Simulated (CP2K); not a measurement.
# C8H9F5O2 (SMILES C=C(C)CCOC(=O)C(F)(F)C(F)(F)F) at AM1

What is the energy change on altering one bond length of C8H9F5O2 at AM1? 

The results are computed with CP2K 2026.2.

2 further runs of the same task are left out: 1 that didn't finish, 1 set aside as unsound or not needed.

## 1. The system as given

C8H9F5O2 has 24 atoms, charge 0, and is taken as a singlet. SMILES: `C=C(C)CCOC(=O)C(F)(F)C(F)(F)F`. The coordinates come from a GFN2-xTB relaxation. This is one conformer, not always the lowest.

Some bond lengths: C1–C2 1.323 Å, C2–C3 1.500 Å, C2–C4 1.506 Å, C4–C5 1.519 Å, C5–O6 1.441 Å, O6–C7 1.308 Å, C7–O8 1.193 Å, C7–C9 1.562 Å, C9–F10 1.345 Å, C9–F11 1.350 Å, C9–C12 1.551 Å, C12–F13 1.327 Å, C12–F14 1.335 Å, C12–F15 1.331 Å, C1–H16 1.076 Å, C1–H17 1.075 Å. Some angles: C1–C2–C3 122.0°, C1–C2–C4 124.6°, C3–C2–C4 113.3°, C2–C4–C5 114.9°, C4–C5–O6 107.3°, C5–O6–C7 116.8°, O6–C7–O8 128.3°, O6–C7–C9 109.1°, O8–C7–C9 122.5°, C7–C9–F10 110.8°.

## 2. Energy and forces at AM1

File gas.inp:

```
&GLOBAL
   PROJECT_NAME gas
   RUN_TYPE ENERGY_FORCE
   PRINT_LEVEL MEDIUM
&END GLOBAL

&FORCE_EVAL
   METHOD Quickstep
   &DFT
      &QS
         METHOD AM1
         EPS_DEFAULT 1.0E-10
         &SE
            &COULOMB
               CUTOFF [angstrom] 50
               RC_RANGE [angstrom] 0
            &END COULOMB
            &EXCHANGE
               CUTOFF [angstrom] 50
               RC_RANGE [angstrom] 0
            &END EXCHANGE
         &END SE
      &END QS
      &POISSON
         PERIODIC NONE
         POISSON_SOLVER ANALYTIC
      &END POISSON
      &SCF
         SCF_GUESS ATOMIC
         EPS_SCF 1.0E-07
         MAX_SCF 150
         ADDED_MOS 4
         &DIAGONALIZATION
            ALGORITHM STANDARD
         &END DIAGONALIZATION
         &MIXING
            METHOD DIRECT_P_MIXING
            ALPHA 0.4
         &END MIXING
      &END SCF
      &PRINT
         &MOMENTS
            PERIODIC F
            REFERENCE COM
            MAX_MOMENT 1
         &END MOMENTS
         &MO ON
            ENERGIES T
            OCCUPATION_NUMBERS T
            NDIGITS 6
            &EACH
               QS_SCF 0
            &END EACH
            ADD_LAST NUMERIC
         &END MO
         &HIRSHFELD OFF
         &END HIRSHFELD
      &END PRINT
   &END DFT
   &SUBSYS
      &CELL
         ABC 17.7 11.9 10.9
         PERIODIC NONE
      &END CELL
      &COORD
         C      5.693275     4.804050     5.648020
         C      6.033435     6.069300     5.467490
         C      5.016385     7.171040     5.445050
         C      7.444815     6.556030     5.266310
         C      8.502185     5.465190     5.258240
         O      9.775975     6.105360     5.045960
         C     10.820435     5.324630     4.949900
         O     10.863415     4.134540     5.020710
         C     12.099175     6.201540     4.758610
         F     13.071135     5.501000     4.146730
         F     11.843675     7.282150     3.990830
         C     12.617765     6.685400     6.138420
         F     13.684175     7.468170     6.030230
         F     11.669165     7.375620     6.775640
         F     12.943365     5.649910     6.909170
         H      4.663315     4.523120     5.786200
         H      6.403795     3.997780     5.667060
         H      5.041355     7.690120     4.487870
         H      5.232715     7.902220     6.222610
         H      4.015825     6.779930     5.602840
         H      7.691015     7.270150     6.056840
         H      7.501065     7.099140     4.319040
         H      8.337445     4.743430     4.452950
         H      8.541285     4.929710     6.211350
      &END COORD
   &END SUBSYS
   &PRINT
      &FORCES ON
      &END FORCES
   &END PRINT
&END FORCE_EVAL
```

On the command line:

```console
$ OMP_NUM_THREADS=1 cp2k.psmp gas.inp > gas.out
```

The log of the run, cut to the lines that bear on the results:

```text
CP2K| version string:                                       CP2K version 2026.2
[...]
 GLOBAL| Method name                                                        CP2K
[...]
 GLOBAL| Run type                                                   ENERGY_FORCE
[...]
                             - Atoms:                                         24
[...]
                             - Spherical basis functions:                     69
[...]
 Number of electrons:                                                         88
[...]
     1 P_Mix/Diag. 0.40E+00    0.0     0.90996129      -134.5699015827 -1.35E+02
[...]
    19 DIIS/Diag.  0.97E-07    0.0     0.00000007      -154.8985190387  7.39E-13
  *** SCF run converged in    19 steps ***
  Core-core repulsion energy [eV]:                          15318.81298609330042
  Core Hamiltonian energy [eV]:                             -6907.07561628401891
  Two-electron integral energy [eV]:                       -25253.48086036699533
  Electronic energy [eV]:                                  -19533.81604646751657
  Total energy [eV]:                                        -4215.00306037421615
  Atomic reference energy [eV]:                              4201.62547119179453
  Heat of formation [kcal/mol]:                              -308.49455965869396
[...]
 SE_DIPOLE| Moment [Debye]          3.06419260      -0.71869485      -0.03946042
 SE_DIPOLE| Derivative [a.u.]       0.00000000       0.00000000       0.00000000
 ENERGY| Total FORCE_EVAL ( QS ) energy [hartree]           -154.898519038701863
 FORCES| Atomic forces [hartree/bohr]
 FORCES|   Atom     x               y               z               |f|
 FORCES|      1 -1.29302115E-04  4.92029646E-04 -8.87960138E-05   5.16427092E-04
 FORCES|      2  1.46169924E-02  2.48240876E-02 -4.46570481E-03   2.91519178E-02
 FORCES|      3  2.06820469E-02 -1.85937948E-02 -9.50290578E-06   2.78114430E-02
 FORCES|      4 -1.09447717E-02 -1.83310051E-02  2.86041188E-03   2.15405602E-02
 FORCES|      5 -1.40625287E-02  7.33861219E-03  5.69494570E-04   1.58724373E-02
 FORCES|      6 -4.87987423E-02  3.54821652E-02  3.35280431E-03   6.04279951E-02
 FORCES|      7  5.33642346E-02  3.74286753E-02 -6.08591475E-03   6.54651482E-02
 FORCES|      8 -8.53444266E-03 -7.52665096E-02  4.59421334E-03   7.58880161E-02
 FORCES|      9 -2.67809251E-02 -1.33586218E-02 -1.39958296E-02   3.30386739E-02
 FORCES|     10  2.53151047E-02 -1.69965097E-02 -2.76347222E-02   4.11511086E-02
 FORCES|     11 -2.45417841E-03  2.31854687E-02 -2.92407195E-02   3.73979762E-02
 FORCES|     12 -1.68909899E-02 -8.91659682E-03 -6.15409622E-03   2.00669913E-02
 FORCES|     13  4.55914429E-02  3.36018536E-02  1.57261650E-03   5.66580740E-02
[...]
```

Run time: 1.4 s. Hardware: 1 thread of AMD EPYC 7R43 (Zen 3), shared host; peak memory 0.18 GiB.

## 3. The distorted shape at the same level

File qs.inp:

```
&FORCE_EVAL
 METHOD Quickstep
 &DFT
  &QS
   METHOD AM1
   EPS_DEFAULT 1.0E-10
   &SE
    &COULOMB
     CUTOFF [angstrom] 50
     RC_RANGE [angstrom] 0
    &END COULOMB
    &EXCHANGE
     CUTOFF [angstrom] 50
     RC_RANGE [angstrom] 0
    &END EXCHANGE
   &END SE
  &END QS
  &POISSON
   PERIODIC NONE
   POISSON_SOLVER ANALYTIC
  &END POISSON
  &SCF
   SCF_GUESS ATOMIC
   EPS_SCF 1.0E-07
   MAX_SCF 150
   ADDED_MOS 4
   &DIAGONALIZATION
    ALGORITHM STANDARD
   &END DIAGONALIZATION
   &MIXING
    METHOD DIRECT_P_MIXING
    ALPHA 0.4
   &END MIXING
  &END SCF
  &PRINT
   &MOMENTS
    PERIODIC F
    REFERENCE COM
    MAX_MOMENT 1
   &END MOMENTS
   &MO ON
    ENERGIES T
    OCCUPATION_NUMBERS T
    NDIGITS 6
    &EACH
     QS_SCF 0
    &END EACH
    ADD_LAST NUMERIC
   &END MO
   &HIRSHFELD OFF
   &END HIRSHFELD
  &END PRINT
 &END DFT
 &SUBSYS
  &CELL
   ABC 17.7 12.3 10.9
   PERIODIC NONE
  &END CELL
  &COORD
   C      5.574207     4.782608     5.711212
   C      6.033435     6.490742     5.467490
   C      5.016385     7.592482     5.445050
   C      7.444815     6.977472     5.266310
   C      8.502185     5.886632     5.258240
   O      9.775975     6.526802     5.045960
   C     10.820435     5.746072     4.949900
   O     10.863415     4.555982     5.020710
   C     12.099175     6.622982     4.758610
   F     13.071135     5.922442     4.146730
   F     11.843675     7.703592     3.990830
   C     12.617765     7.106842     6.138420
   F     13.684175     7.889612     6.030230
   F     11.669165     7.797062     6.775640
   F     12.943365     6.071352     6.909170
   H      4.544247     4.501679     5.849392
   H      6.284727     3.976339     5.730252
   H      5.041355     8.111562     4.487870
   H      5.232715     8.323662     6.222610
   H      4.015825     7.201372     5.602840
   H      7.691015     7.691592     6.056840
   H      7.501065     7.520582     4.319040
   H      8.337445     5.164872     4.452950
   H      8.541285     5.351152     6.211350
  &END COORD
 &END SUBSYS
 &PRINT
  &FORCES ON
  &END FORCES
 &END PRINT
&END FORCE_EVAL

&GLOBAL
 PROJECT qs
 RUN_TYPE ENERGY_FORCE
 PRINT_LEVEL MEDIUM
&END GLOBAL
```

On the command line:

```console
$ OMP_NUM_THREADS=1 cp2k.psmp -i qs.inp -o qs.out
```

The log of the run, cut to the lines that bear on the results:

```text
CP2K| version string:                                       CP2K version 2026.2
[...]
 GLOBAL| Method name                                                        CP2K
[...]
 GLOBAL| Run type                                                   ENERGY_FORCE
[...]
                             - Atoms:                                         24
[...]
                             - Spherical basis functions:                     69
[...]
 Number of electrons:                                                         88
[...]
     1 P_Mix/Diag. 0.40E+00    0.0     0.87414790      -134.7805945588 -1.35E+02
[...]
    24 DIIS/Diag.  0.62E-07    0.0     0.00000005      -154.7534964366  5.68E-14
  *** SCF run converged in    24 steps ***
  Core-core repulsion energy [eV]:                          15205.42349570135048
  Core Hamiltonian energy [eV]:                             -6900.86354315841618
  Two-electron integral energy [eV]:                       -25031.23349444440828
  Electronic energy [eV]:                                  -19416.48029038061941
  Total energy [eV]:                                        -4211.05679467926984
  Atomic reference energy [eV]:                              4201.62547119179453
  Heat of formation [kcal/mol]:                              -217.49150363285267
[...]
 SE_DIPOLE| Moment [Debye]          3.04680189      -0.85358761      -0.02151028
 SE_DIPOLE| Derivative [a.u.]       0.00000000       0.00000000       0.00000000
 ENERGY| Total FORCE_EVAL ( QS ) energy [hartree]           -154.753496436553803
[...]
```

It took 1.4 s on 1 thread of AMD EPYC 7R43 (Zen 3), shared host; peak memory 0.18 GiB.

## 4. Results

At AM1:

```
                                                         quantity            value
                                        first shape: total energy    -154.89852 Eh
                                       first shape: dipole moment           3.15 D
                                         first shape: HOMO energy        -10.29 eV
                                         first shape: LUMO energy         -0.09 eV
                                       first shape: HOMO–LUMO gap         10.19 eV
           first shape: heat of formation at this unrelaxed shape  -308.5 kcal/mol
                            first shape: largest force on an atom       3.902 eV/Å
                                    distorted shape: total energy    -154.75350 Eh
                                   distorted shape: dipole moment           3.16 D
                                     distorted shape: HOMO energy         -8.27 eV
                                     distorted shape: LUMO energy         -0.45 eV
                                   distorted shape: HOMO–LUMO gap          7.82 eV
       distorted shape: heat of formation at this unrelaxed shape  -217.5 kcal/mol
                        distorted shape: largest force on an atom       9.888 eV/Å
energy change with the C1–C2 bond stretched from 1.323 to 1.786 Å         3.946 eV
```

In words: With the C1–C2 bond stretched from 1.323 to 1.786 Å the energy rises by 3.95 eV (381 kJ/mol). The first shape isn't relaxed at this level, so the change isn't measured from a minimum. The largest force (first shape) is 3.90 eV/Å: the shape isn't a stationary point for this species at this level.
